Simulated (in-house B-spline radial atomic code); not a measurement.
# Hs²⁴⁺: excited configurations in jj coupling

How much energy does it take to promote electrons of Hs²⁴⁺ to other shells? Each configuration is solved by itself and compared with the reference.

Program: in-house B-spline radial atomic code version 1. Level of theory: Dirac-Hartree-Fock, average of configuration, Fermi nucleus, basis-set limit. These are calculated values, not measurements, unless marked.

### Step 1. What is computed

* element: hassium (Z = 108)
* charge: +24
* electrons: 84
* configuration: 1s2 2s2 2p6 3s2 3p6 3d10 4s2 4p6 4d10 4f14 5s2 5p6 5d10 5f-4 6s2
* Hamiltonian: Dirac-Coulomb
* nucleus: Fermi, rms radius 5.967 fm

In configurations, a minus sign after the shell means j = l − 1/2 and a plus sign j = l + 1/2; the count of electrons follows.

The configuration is taken from the isoelectronic series, and need not be the lowest at this charge.

Input settings:

```ini
Z = 108
electrons = 84.0
configuration = 1s2 2s2 2p6 3s2 3p6 3d10 4s2 4p6 4d10 4f14 5s2 5p6 5d10 5f-4 6s2
hamiltonian = dirac
method = hf
spin_polarised = False
nucleus = fermi
rms_radius = 5.966643181944908
mass_number = 269
atomic_mass = 269.133649
speed_of_light = 137.035999084
```

This reference run was done before. Its total energy is -42625.510507 hartree, and its levels are (the highest eight at most):

```
orbital  occupation  energy (eV)  <r> (bohr)
  4f7/2           8     -1457.95      0.2685
  5s1/2           2     -1255.83      0.4823
  5p1/2           2     -1151.65      0.4918
  5p3/2           4      -970.72      0.5620
  5d3/2           4      -815.95      0.5868
  5d5/2           6      -779.39      0.6070
  6s1/2           2      -602.19      0.8747
  5f5/2           4      -598.29      0.6561
```

### Step 2. Configuration 1s2 2s2 2p6 3s2 3p6 3d10 4s2 4p6 4d10 4f14 5s2 5p6 5d-4 5d+5 5f+4 6s2 6d-1

Settings: those of step 1 with these lines changed.

```diff
@@ -2,3 +2,3 @@
 electrons = 84.0
-configuration = 1s2 2s2 2p6 3s2 3p6 3d10 4s2 4p6 4d10 4f14 5s2 5p6 5d10 5f-4 6s2
+configuration = 1s2 2s2 2p6 3s2 3p6 3d10 4s2 4p6 4d10 4f14 5s2 5p6 5d-4 5d+5 5f+4 6s2 6d-1
 hamiltonian = dirac
```

Main fields of the result record, rounded:

```text
{
  "status": "converged",
  "iterations": 9,
  "energy [hartree]": {"total": -42611.8494883, "kinetic": 58530.8115093, "nuclear": -113967.386156, "coulomb": 13425.2434813, "exact_exchange": -600.518322983},
  "breit [hartree]": {"gaunt": 76.72367, "retardation": -7.849608, "frequency_dependence": -2.163845},
  "qed [hartree]": {"self_energy": 71.55596, "uehling": -23.74494, "wichmann_kroll": 1.466707},
  "recoil [hartree]": 0.04416334,
  "total_with_corrections [hartree]": -42495.8173881,
  "orbitals [hartree, bohr; first row names the columns]": [
    ["name", "occ", "eps", "<r>"],
    ["1s1/2", 2.0, -6435.1085, 0.010518],
    ["2s1/2", 2.0, -1311.1211, 0.043179],
    ["2p1/2", 2.0, -1272.7992, 0.033926],
    ["2p3/2", 4.0, -948.00739, 0.046569],
    ["3s1/2", 2.0, -368.19071, 0.11378],
    ["3p1/2", 2.0, -350.22436, 0.10569],
    ["3p3/2", 4.0, -271.7493, 0.12812],
    ["3d3/2", 4.0, -244.29361, 0.10956],
    ["3d5/2", 6.0, -230.40148, 0.11581],
    ["4s1/2", 2.0, -120.88536, 0.24407],
    ["4p1/2", 2.0, -112.27427, 0.24013],
    ["4p3/2", 4.0, -89.899085, 0.28033],
    ["4d3/2", 4.0, -76.583311, 0.27204],
    ["4d5/2", 6.0, -72.789316, 0.28355],
    ["4f5/2", 6.0, -55.273156, 0.26316],
    ["4f7/2", 8.0, -54.257185, 0.26812],
    ["5s1/2", 2.0, -46.626229, 0.48105],
    ["5p1/2", 2.0, -42.675887, 0.4896],
    ["5p3/2", 4.0, -36.125035, 0.56003],
    ["5d3/2", 4.0, -30.086536, 0.58333],
    ["5d5/2", 5.0, -29.274226, 0.60335],
    ["5f7/2", 4.0, -22.056009, 0.6601],
    ["6s1/2", 2.0, -22.385283, 0.86975],
    ["6d3/2", 1.0, -16.128913, 1.0854]
  ],
  "sum_r [bohr^k]": {"-1": 1055.862, "1": 26.04587, "2": 13.96477},
  "energy_minus_base [hartree]": 13.6610189,
  "energy_minus_base_with_corrections [hartree]": 13.6364498
}
```

It took 1.2 s on 1 thread, shared host.

energy_minus_base is the energy less that of the reference run.

Radial density 4πr²n(r) and radial functions P(r) = rR(r):

```
r (bohr)      4πr²n    5d5/2    5f7/2    6d3/2
 0.00124      72.72   0.0001   0.0000   0.0002
 0.00189      107.2   0.0002   0.0000   0.0005
 0.00289      146.7   0.0008   0.0000   0.0012
 0.00440      179.0   0.0025   0.0000   0.0031
 0.00672      188.3   0.0077   0.0001   0.0081
  0.0103      170.3   0.0235   0.0005   0.0211
  0.0156      160.6   0.0648   0.0023   0.0516
  0.0239      196.2   0.1662   0.0100   0.1201
  0.0364      214.6   0.3600   0.0386   0.2396
  0.0556      179.4   0.6049   0.1298   0.3701
  0.0848      214.1   0.6138   0.3512   0.3261
   0.129      173.9  -0.0129   0.6917  -0.0929
   0.197      159.9  -0.8655   0.8161  -0.5201
   0.301      121.0  -0.3831   0.1449  -0.0254
   0.459      60.89   1.2007  -1.0476   0.7441
   0.701      35.60   1.3545  -1.3533  -0.1407
    1.07      6.677   0.3868  -0.5756  -1.2101
    1.63     0.3712   0.0233  -0.0661  -0.5312
    2.49   0.001129   0.0001  -0.0010  -0.0332
    3.80  2.078e-08   0.0000   0.0000  -0.0001
```

Clear maxima of the radial density (full grid of the record): 0.0067, 0.029, 0.085, 0.24 bohr.

### Step 3. Run with 1s2 2s2 2p6 3s2 3p6 3d10 4s2 4p6 4d10 4f14 5s2 5p6 5d10 5f-1 5f+3 6s2

Input settings:

```ini
Z = 108
electrons = 84.0
configuration = 1s2 2s2 2p6 3s2 3p6 3d10 4s2 4p6 4d10 4f14 5s2 5p6 5d10 5f-1 5f+3 6s2
hamiltonian = dirac
method = hf
spin_polarised = False
nucleus = fermi
rms_radius = 5.966643181944908
mass_number = 269
atomic_mass = 269.133649
speed_of_light = 137.035999084
```

From the record:

```text
{
  "status": "converged",
  "iterations": 9,
  "energy [hartree]": {"total": -42624.7454159, "kinetic": 58542.1695333, "nuclear": -114035.473311, "coulomb": 13471.2288852, "exact_exchange": -602.670522882},
  "breit [hartree]": {"gaunt": 76.73703, "retardation": -7.852146, "frequency_dependence": -2.164013},
  "qed [hartree]": {"self_energy": 71.55313, "uehling": -23.74376, "wichmann_kroll": 1.466635},
  "recoil [hartree]": 0.04414453,
  "total_with_corrections [hartree]": -42508.7044036,
  "orbitals [hartree, bohr; first row names the columns]": [
    ["name", "occ", "eps", "<r>"],
    ["1s1/2", 2.0, -6434.4656, 0.010518],
    ["2s1/2", 2.0, -1310.4724, 0.04318],
    ["2p1/2", 2.0, -1272.1408, 0.033926],
    ["2p3/2", 4.0, -947.3675, 0.04657],
    ["3s1/2", 2.0, -367.57487, 0.11379],
    ["3p1/2", 2.0, -349.6133, 0.1057],
    ["3p3/2", 4.0, -271.1346, 0.12813],
    ["3d3/2", 4.0, -243.68769, 0.10957],
    ["3d5/2", 6.0, -229.77893, 0.11581],
    ["4s1/2", 2.0, -120.31935, 0.24412],
    ["4p1/2", 2.0, -111.70189, 0.24019],
    ["4p3/2", 4.0, -89.345515, 0.28041],
    ["4d3/2", 4.0, -76.017816, 0.27221],
    ["4d5/2", 6.0, -72.248203, 0.28329],
    ["4f5/2", 6.0, -54.732852, 0.2633],
    ["4f7/2", 8.0, -53.682398, 0.26838],
    ["5s1/2", 2.0, -46.183525, 0.48222],
    ["5p1/2", 2.0, -42.239816, 0.49115],
    ["5p3/2", 4.0, -35.765264, 0.56193],
    ["5d3/2", 4.0, -29.753677, 0.58629],
    ["5d5/2", 6.0, -28.836512, 0.60673],
    ["5f5/2", 1.0, -21.940552, 0.65608],
    ["5f7/2", 3.0, -21.73717, 0.66553],
    ["6s1/2", 2.0, -22.142803, 0.87436]
  ],
  "sum_r [bohr^k]": {"-1": 1056.492, "1": 25.63325, "2": 13.1619},
  "energy_minus_base [hartree]": 0.765091343,
  "energy_minus_base_with_corrections [hartree]": 0.749434274
}
```

Wall time 1.2 s (1 thread, shared host).

### Step 4. Run with 1s2 2s2 2p6 3s2 3p6 3d10 4s2 4p6 4d10 4f14 5s2 5p6 5d10 5f-2 5f+2 6s2

Settings: those of step 3 with these lines changed.

```diff
@@ -2,3 +2,3 @@
 electrons = 84.0
-configuration = 1s2 2s2 2p6 3s2 3p6 3d10 4s2 4p6 4d10 4f14 5s2 5p6 5d10 5f-1 5f+3 6s2
+configuration = 1s2 2s2 2p6 3s2 3p6 3d10 4s2 4p6 4d10 4f14 5s2 5p6 5d10 5f-2 5f+2 6s2
 hamiltonian = dirac
```

From the record:

```text
{
  "status": "converged",
  "iterations": 9,
  "energy [hartree]": {"total": -42624.961805, "kinetic": 58542.7578757, "nuclear": -114037.458636, "coulomb": 13472.2831765, "exact_exchange": -602.544221521},
  "breit [hartree]": {"gaunt": 76.74244, "retardation": -7.852115, "frequency_dependence": -2.163882},
  "qed [hartree]": {"self_energy": 71.55215, "uehling": -23.74369, "wichmann_kroll": 1.466631},
  "recoil [hartree]": 0.04414405,
  "total_with_corrections [hartree]": -42508.9161367,
  "orbitals [hartree, bohr; first row names the columns]": [
    ["name", "occ", "eps", "<r>"],
    ["1s1/2", 2.0, -6434.4465, 0.010518],
    ["2s1/2", 2.0, -1310.4521, 0.04318],
    ["2p1/2", 2.0, -1272.121, 0.033926],
    ["2p3/2", 4.0, -947.34669, 0.04657],
    ["3s1/2", 2.0, -367.55663, 0.11379],
    ["3p1/2", 2.0, -349.60609, 0.1057],
    ["3p3/2", 4.0, -271.10993, 0.12813],
    ["3d3/2", 4.0, -243.69203, 0.10958],
    ["3d5/2", 6.0, -229.74458, 0.11581],
    ["4s1/2", 2.0, -120.30485, 0.24412],
    ["4p1/2", 2.0, -111.6925, 0.24019],
    ["4p3/2", 4.0, -89.329719, 0.28041],
    ["4d3/2", 4.0, -76.010654, 0.27224],
    ["4d5/2", 6.0, -72.229539, 0.28327],
    ["4f5/2", 6.0, -54.745683, 0.26326],
    ["4f7/2", 8.0, -53.648672, 0.26842],
    ["5s1/2", 2.0, -46.17318, 0.48226],
    ["5p1/2", 2.0, -42.267945, 0.49138],
    ["5p3/2", 4.0, -35.735058, 0.56194],
    ["5d3/2", 4.0, -29.831444, 0.58645],
    ["5d5/2", 6.0, -28.772093, 0.60683],
    ["5f5/2", 2.0, -21.956341, 0.6561],
    ["5f7/2", 2.0, -21.714035, 0.66582],
    ["6s1/2", 2.0, -22.13885, 0.87448]
  ],
  "sum_r [bohr^k]": {"-1": 1056.51, "1": 25.62652, "2": 13.1518},
  "energy_minus_base [hartree]": 0.548702265,
  "energy_minus_base_with_corrections [hartree]": 0.537701158
}
```

Run time: 1.2 s. Hardware: 1 thread, shared host.

### Step 5. 1s2 2s2 2p6 3s2 3p6 3d10 4s2 4p6 4d10 4f14 5s2 5p6 5d10 5f-3 5f+1 6s2

Settings: those of step 4 with these lines changed.

```diff
@@ -2,3 +2,3 @@
 electrons = 84.0
-configuration = 1s2 2s2 2p6 3s2 3p6 3d10 4s2 4p6 4d10 4f14 5s2 5p6 5d10 5f-2 5f+2 6s2
+configuration = 1s2 2s2 2p6 3s2 3p6 3d10 4s2 4p6 4d10 4f14 5s2 5p6 5d10 5f-3 5f+1 6s2
 hamiltonian = dirac
```

From the record:

```text
{
  "status": "converged",
  "iterations": 9,
  "energy [hartree]": {"total": -42625.2168432, "kinetic": 58543.381944, "nuclear": -114039.543704, "coulomb": 13473.8693846, "exact_exchange": -602.924468145},
  "breit [hartree]": {"gaunt": 76.74842, "retardation": -7.852084, "frequency_dependence": -2.163751},
  "qed [hartree]": {"self_energy": 71.55116, "uehling": -23.74363, "wichmann_kroll": 1.466627},
  "recoil [hartree]": 0.04414362,
  "total_with_corrections [hartree]": -42509.1659553,
  "orbitals [hartree, bohr; first row names the columns]": [
    ["name", "occ", "eps", "<r>"],
    ["1s1/2", 2.0, -6434.4264, 0.010518],
    ["2s1/2", 2.0, -1310.4309, 0.04318],
    ["2p1/2", 2.0, -1272.1002, 0.033926],
    ["2p3/2", 4.0, -947.32489, 0.04657],
    ["3s1/2", 2.0, -367.53739, 0.11379],
    ["3p1/2", 2.0, -349.59788, 0.1057],
    ["3p3/2", 4.0, -271.08428, 0.12813],
    ["3d3/2", 4.0, -243.69536, 0.10959],
    ["3d5/2", 6.0, -229.70926, 0.1158],
    ["4s1/2", 2.0, -120.28949, 0.24412],
    ["4p1/2", 2.0, -111.68225, 0.24019],
    ["4p3/2", 4.0, -89.313116, 0.2804],
    ["4d3/2", 4.0, -76.002674, 0.27227],
    ["4d5/2", 6.0, -72.210079, 0.28325],
    ["4f5/2", 6.0, -54.757692, 0.26322],
    ["4f7/2", 8.0, -53.614157, 0.26847],
    ["5s1/2", 2.0, -46.162247, 0.48229],
    ["5p1/2", 2.0, -42.295494, 0.49161],
    ["5p3/2", 4.0, -35.704364, 0.56195],
    ["5d3/2", 4.0, -29.908718, 0.5866],
    ["5d5/2", 6.0, -28.707242, 0.60693],
    ["5f5/2", 3.0, -21.971696, 0.65612],
    ["5f7/2", 1.0, -21.69049, 0.66611],
    ["6s1/2", 2.0, -22.134642, 0.87461]
  ],
  "sum_r [bohr^k]": {"-1": 1056.53, "1": 25.61935, "2": 13.14098},
  "energy_minus_base [hartree]": 0.293664059,
  "energy_minus_base_with_corrections [hartree]": 0.287882611
}
```

It took 1.2 s on 1 thread, shared host.

### Step 6. Energies above the reference

| net move | configuration | energy above the reference (eV) | with Breit, QED, recoil (eV) | largest <r> (bohr) |
| --- | --- | --- | --- | --- |
| 5f5/2 → 5f7/2 | 1s2 2s2 2p6 3s2 3p6 3d10 4s2 4p6 4d10 4f14 5s2 5p6 5d10 5f-3 5f+1 6s2 | 7.991 | 7.834 | 0.875 |
| 2×5f5/2 → 2×5f7/2 | 1s2 2s2 2p6 3s2 3p6 3d10 4s2 4p6 4d10 4f14 5s2 5p6 5d10 5f-2 5f+2 6s2 | 14.931 | 14.632 | 0.874 |
| 3×5f5/2 → 3×5f7/2 | 1s2 2s2 2p6 3s2 3p6 3d10 4s2 4p6 4d10 4f14 5s2 5p6 5d10 5f-1 5f+3 6s2 | 20.819 | 20.393 | 0.874 |
| 5d5/2, 4×5f5/2 → 4×5f7/2, 6d3/2 | 1s2 2s2 2p6 3s2 3p6 3d10 4s2 4p6 4d10 4f14 5s2 5p6 5d-4 5d+5 5f+4 6s2 6d-1 | 371.74 | 371.07 | 1.09 |

What this shows: At the bottom stands 5f5/2 → 5f7/2 (7.991 eV), at the top 5d5/2, 4×5f5/2 → 4×5f7/2, 6d3/2 (371.74 eV). These are averages over configurations, without correlation, not spectroscopic levels.
